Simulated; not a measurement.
# CCSD(T)/def2-SVP run of CH3BF2S (methylthiodifluoroborane)

Aim: the vertical singlet–triplet gap of CH3BF2S (methylthiodifluoroborane) at CCSD(T)/def2-SVP, from 2 runs. 

Program for the calculation: unnamed code.

112 further runs of the same task are left out: 112 set aside as unsound or not needed. Runs told in other sessions of the task aren't counted.

## (1) The structure to begin with

CH3BF2S: 8 atoms, total charge 0, spin state singlet. SMILES: `CSB(F)F`. The shape is that of a PBE0-D4/def2-TZVP optimisation.

Bond lengths: C1–S2 1.812 Å, S2–B3 1.791 Å, B3–F4 1.320 Å, B3–F5 1.323 Å, C1–H6 1.088 Å, C1–H7 1.089 Å, C1–H8 1.088 Å. Angles: C1–S2–B3 101.2°, S2–B3–F4 119.6°, S2–B3–F5 122.5°, F4–B3–F5 117.9°, S2–C1–H6 110.8°, S2–C1–H7 106.5°, S2–C1–H8 110.8°, H6–C1–H7 109.3°, H6–C1–H8 110.0°, H7–C1–H8 109.3°.

## (2) A single-point energy at CCSD(T)/def2-SVP

Contents of input.yaml:

```yaml
basis:
  gaussian: {orbitals: def2-SVP}
crystal:
  periodic: [false, false, false]
  atoms:
    - {symbol: C, position_ang: [-0.803300, 0.136900, 0.921900]}
    - {symbol: S, position_ang: [0.719300, -0.779600, 0.569900]}
    - {symbol: B, position_ang: [1.068100, -0.245300, -1.103500]}
    - {symbol: F, position_ang: [2.133800, -0.711800, -1.727700]}
    - {symbol: F, position_ang: [0.295400, 0.609600, -1.753200]}
    - {symbol: H, position_ang: [-0.637500, 1.209000, 0.840300]}
    - {symbol: H, position_ang: [-1.080700, -0.107300, 1.946100]}
    - {symbol: H, position_ang: [-1.603000, -0.168600, 0.250500]}
correlation: {method: ccsd_t, frozen_orbitals: {B: 1, C: 1, F: 1, H: 0, S: 5}}
accuracy: high
scf: {omitted_lower_state_checks: [cluster_reference, increment]}
```

The run is started by

```sh
$ dft run input.yaml --threads 1 --pin off --max-ram 2610MiB --events-out events.jsonl --progress --plain --runs-dir runs
```

Standard output:

```text
Warning: RAYON_NUM_THREADS=1 ignored (pool sized by the plan → 1); use --threads N
Functional definition: HF
  name "HF"
  exchange = exact_x
  correlation = 0
these checks for a lower state are left out or cut short: cluster_reference, increment
2007 factors; integrals over basis functions are off by at most 7.5e-9 eV
mean field evaluation 1: about -17971.4157 eV, gradient 3.3e1 eV
mean field evaluation 2: about -17971.5304 eV, gradient 3.3e1 eV
mean field evaluation 4: about -17973.8623 eV, gradient 2.8e0 eV
mean field evaluation 8: about -17973.8944 eV, gradient 1.2e-1 eV
mean field evaluation 16: about -17973.8945 eV, gradient 3.0e-8 eV
mean field -17973.89452952 eV, -660.5284408168 hartree, gradient 3.0e-8 eV, S^2 0.000000; 0 other end points of the search recorded, 0 dependent functions left out
9 core orbitals not correlated: weight in the atoms' cores, before any rotation towards them, 1.000 or more for the frozen orbitals, at most 0.000 for the correlated occupied ones
reference -17973.89452952 eV, -660.5284408168 hartree; 15, 15 occupied and 65, 65 virtual orbitals, 2007 factors
second order -19.60100318 eV of doubles, -0.00000000 eV of singles
cycle   1  -20.00745428 eV  change   -4.1e-1 eV  update   9.9e-2
cycle   2  -20.44161605 eV  change   -4.3e-1 eV  update   2.8e-2
cycle   3  -20.55314517 eV  change   -1.1e-1 eV  update   1.5e-2
cycle   4  -20.54976234 eV  change    3.4e-3 eV  update   3.1e-3
cycle   5  -20.54755749 eV  change    2.2e-3 eV  update   1.2e-3
cycle   6  -20.54764378 eV  change   -8.6e-5 eV  update   3.5e-4
cycle   7  -20.54751686 eV  change    1.3e-4 eV  update   1.1e-4
cycle   8  -20.54745014 eV  change    6.7e-5 eV  update   4.3e-5
cycle   9  -20.54745803 eV  change   -7.9e-6 eV  update   1.8e-5
cycle  10  -20.54746162 eV  change   -3.6e-6 eV  update   5.8e-6
cycle  11  -20.54746103 eV  change    5.9e-7 eV  update   2.0e-6
cycle  12  -20.54746218 eV  change   -1.2e-6 eV  update   7.1e-7
cycle  13  -20.54746286 eV  change   -6.8e-7 eV  update   2.2e-7
cycle  14  -20.54746313 eV  change   -2.7e-7 eV  update   8.5e-8
cycle  15  -20.54746320 eV  change   -6.9e-8 eV  update   3.8e-8
cycle  16  -20.54746320 eV  change   3.0e-10 eV  update   2.4e-8
cycle  17  -20.54746325 eV  change   -5.1e-8 eV  update   1.3e-7
cycle  18  -20.54746326 eV  change   -3.9e-9 eV  update   2.9e-8
cycle  19  -20.54746325 eV  change    8.3e-9 eV  update   7.3e-9
cycle  20  -20.54746325 eV  change  -1.7e-11 eV  update   2.4e-9
perturbative correction -0.47879751 eV, -0.0175954839 hartree
Total energy: -17994.92079028 eV, -661.3011416474 hartree
Checks for a lower state left out: cluster_reference, increment
```

Run time: 26 s. Hardware: 1 thread of Arm Neoverse V1, shared host; peak memory 0.54 GiB.

## (3) The triplet, same level

Contents of run.yaml:

```yaml
crystal:
  periodic: [false, false, false]
  atoms:
    - symbol: C
      position_ang: [-0.803300, 0.136900, 0.921900]
    - symbol: S
      position_ang: [0.719300, -0.779600, 0.569900]
    - symbol: B
      position_ang: [1.068100, -0.245300, -1.103500]
    - symbol: F
      position_ang: [2.133800, -0.711800, -1.727700]
    - symbol: F
      position_ang: [0.295400, 0.609600, -1.753200]
    - symbol: H
      position_ang: [-0.637500, 1.209000, 0.840300]
    - symbol: H
      position_ang: [-1.080700, -0.107300, 1.946100]
    - symbol: H
      position_ang: [-1.603000, -0.168600, 0.250500]
basis:
  gaussian: {orbitals: def2-SVP}
magnetization: {spin_polarized: true, initial_magnetization: 2}
correlation: {method: ccsd_t, frozen_orbitals: {B: 1, C: 1, F: 1, H: 0, S: 5}}
scf: {omitted_lower_state_checks: [cluster_reference, increment]}
accuracy: high
```

The run is started by

```sh
$ dft run run.yaml --threads 1 --pin off --max-ram 2610MiB --events-out events.jsonl --progress --plain --runs-dir runs
```

Standard output:

```text
Warning: RAYON_NUM_THREADS=1 ignored (pool sized by the plan → 1); use --threads N
[... 4 set-up lines as earlier in the session ...]
these checks for a lower state are left out or cut short: cluster_reference, increment
2007 factors; integrals over basis functions are off by at most 7.5e-9 eV
mean field evaluation 1: about -17963.7329 eV, gradient 2.6e1 eV
mean field evaluation 2: about -17963.8850 eV, gradient 2.6e1 eV
mean field evaluation 4: about -17967.3294 eV, gradient 3.0e0 eV
mean field evaluation 8: about -17967.5061 eV, gradient 2.9e-1 eV
mean field evaluation 16: about -17967.5099 eV, gradient 2.1e-8 eV
mean field evaluation 32: about -17966.4938 eV, gradient 5.7e0 eV
mean field evaluation 64: about -17967.5081 eV, gradient 1.2e0 eV
mean field -17967.69268003 eV, -660.3005270517 hartree, gradient 9.0e-8 eV, S^2 2.018347; 12 other end points of the search recorded, 0 dependent functions left out
9 core orbitals not correlated: weight in the atoms' cores, before any rotation towards them, 1.000 or more for the frozen orbitals, at most 0.000 for the correlated occupied ones
reference -17967.69268003 eV, -660.3005270517 hartree; 16, 14 occupied and 64, 66 virtual orbitals, 2007 factors
second order -18.97468421 eV of doubles, -0.00000000 eV of singles
cycle   1  -19.54822661 eV  change   -5.7e-1 eV  update   1.0e-1
cycle   2  -19.99644049 eV  change   -4.5e-1 eV  update   3.1e-2
cycle   3  -20.12580893 eV  change   -1.3e-1 eV  update   2.0e-2
cycle   4  -20.12816885 eV  change   -2.4e-3 eV  update   7.4e-3
cycle   5  -20.12434740 eV  change    3.8e-3 eV  update   4.4e-3
cycle   6  -20.12515046 eV  change   -8.0e-4 eV  update   1.7e-3
cycle   7  -20.12535243 eV  change   -2.0e-4 eV  update   7.6e-4
cycle   8  -20.12536165 eV  change   -9.2e-6 eV  update   4.0e-4
cycle   9  -20.12541779 eV  change   -5.6e-5 eV  update   3.0e-4
cycle  10  -20.12540217 eV  change    1.6e-5 eV  update   2.8e-4
cycle  11  -20.12539009 eV  change    1.2e-5 eV  update   2.7e-4
cycle  12  -20.12539703 eV  change   -6.9e-6 eV  update   2.6e-4
cycle  13  -20.12542209 eV  change   -2.5e-5 eV  update   2.6e-4
cycle  14  -20.12543066 eV  change   -8.6e-6 eV  update   2.5e-4
cycle  15  -20.12572950 eV  change   -3.0e-4 eV  update   2.5e-4
cycle  16  -20.12571664 eV  change    1.3e-5 eV  update   1.4e-4
cycle  17  -20.12550655 eV  change    2.1e-4 eV  update   1.0e-4
cycle  18  -20.12548191 eV  change    2.5e-5 eV  update   6.4e-5
cycle  19  -20.12553350 eV  change   -5.2e-5 eV  update   4.5e-5
cycle  20  -20.12556512 eV  change   -3.2e-5 eV  update   3.0e-5
cycle  21  -20.12556090 eV  change    4.2e-6 eV  update   2.0e-5
cycle  22  -20.12554443 eV  change    1.6e-5 eV  update   1.3e-5
cycle  23  -20.12553972 eV  change    4.7e-6 eV  update   6.8e-6
cycle  24  -20.12554447 eV  change   -4.8e-6 eV  update   2.8e-6
cycle  25  -20.12554752 eV  change   -3.0e-6 eV  update   1.5e-6
cycle  26  -20.12554949 eV  change   -2.0e-6 eV  update   1.1e-6
cycle  27  -20.12554979 eV  change   -3.0e-7 eV  update   7.9e-7
cycle  28  -20.12554925 eV  change    5.3e-7 eV  update   6.3e-7
cycle  29  -20.12554893 eV  change    3.2e-7 eV  update   5.6e-7
cycle  30  -20.12554898 eV  change   -4.9e-8 eV  update   5.1e-7
cycle  31  -20.12554914 eV  change   -1.6e-7 eV  update   4.8e-7
cycle  32  -20.12554921 eV  change   -7.6e-8 eV  update   4.7e-7
cycle  33  -20.12554911 eV  change    1.0e-7 eV  update   4.5e-7
cycle  34  -20.12554902 eV  change    9.3e-8 eV  update   4.3e-7
cycle  35  -20.12554899 eV  change    2.5e-8 eV  update   3.8e-7
cycle  36  -20.12554920 eV  change   -2.1e-7 eV  update   2.8e-7
cycle  37  -20.12554934 eV  change   -1.4e-7 eV  update   1.4e-7
cycle  38  -20.12554941 eV  change   -7.3e-8 eV  update   7.9e-8
cycle  39  -20.12554942 eV  change   -8.5e-9 eV  update   4.8e-8
cycle  40  -20.12554942 eV  change   4.6e-11 eV  update   3.6e-8
cycle  41  -20.12554942 eV  change    1.0e-9 eV  update   2.5e-8
cycle  42  -20.12554942 eV  change    2.2e-9 eV  update   1.8e-8
cycle  43  -20.12554942 eV  change   -1.5e-9 eV  update   1.3e-8
cycle  44  -20.12554942 eV  change   3.6e-10 eV  update   8.6e-9
cycle  45  -20.12554942 eV  change    1.0e-9 eV  update   5.4e-9
cycle  46  -20.12554942 eV  change   5.4e-10 eV  update   3.8e-9
cycle  47  -20.12554942 eV  change   2.6e-10 eV  update   3.3e-9
perturbative correction -0.45302256 eV, -0.0166482720 hartree
Total energy: -17988.27125201 eV, -661.0567756233 hartree
Checks for a lower state left out: cluster_reference, increment
```

It took 3.5 min on 1 thread of Arm Neoverse V1, shared host; peak memory 1.1 GiB.

## (4) What came out

At CCSD(T)/def2-SVP, 9 core orbitals frozen:

| quantity | value |
| --- | --- |
| singlet: total energy | -661.30114 Eh |
| singlet: correlation energy (9 core orbitals frozen) | -772.7 mEh |
| singlet: (T) correction | -17.60 mEh |
| singlet: T1 diagnostic | 0.012 |
| triplet: total energy | -661.05678 Eh |
| triplet: correlation energy (9 core orbitals frozen) | -756.2 mEh |
| triplet: (T) correction | -16.65 mEh |
| triplet: ⟨S²⟩ of the reference determinant | 2.018 |
| triplet: T1 diagnostic | 0.016 |
| vertical energy of the triplet above the singlet | 6.650 eV |

**Reading.** At this shape the triplet lies 6.65 eV (642 kJ/mol) above the singlet. The triples (singlet) make up 2.3 % of the correlation energy. The triples (triplet) make up 2.2 % of the correlation energy.
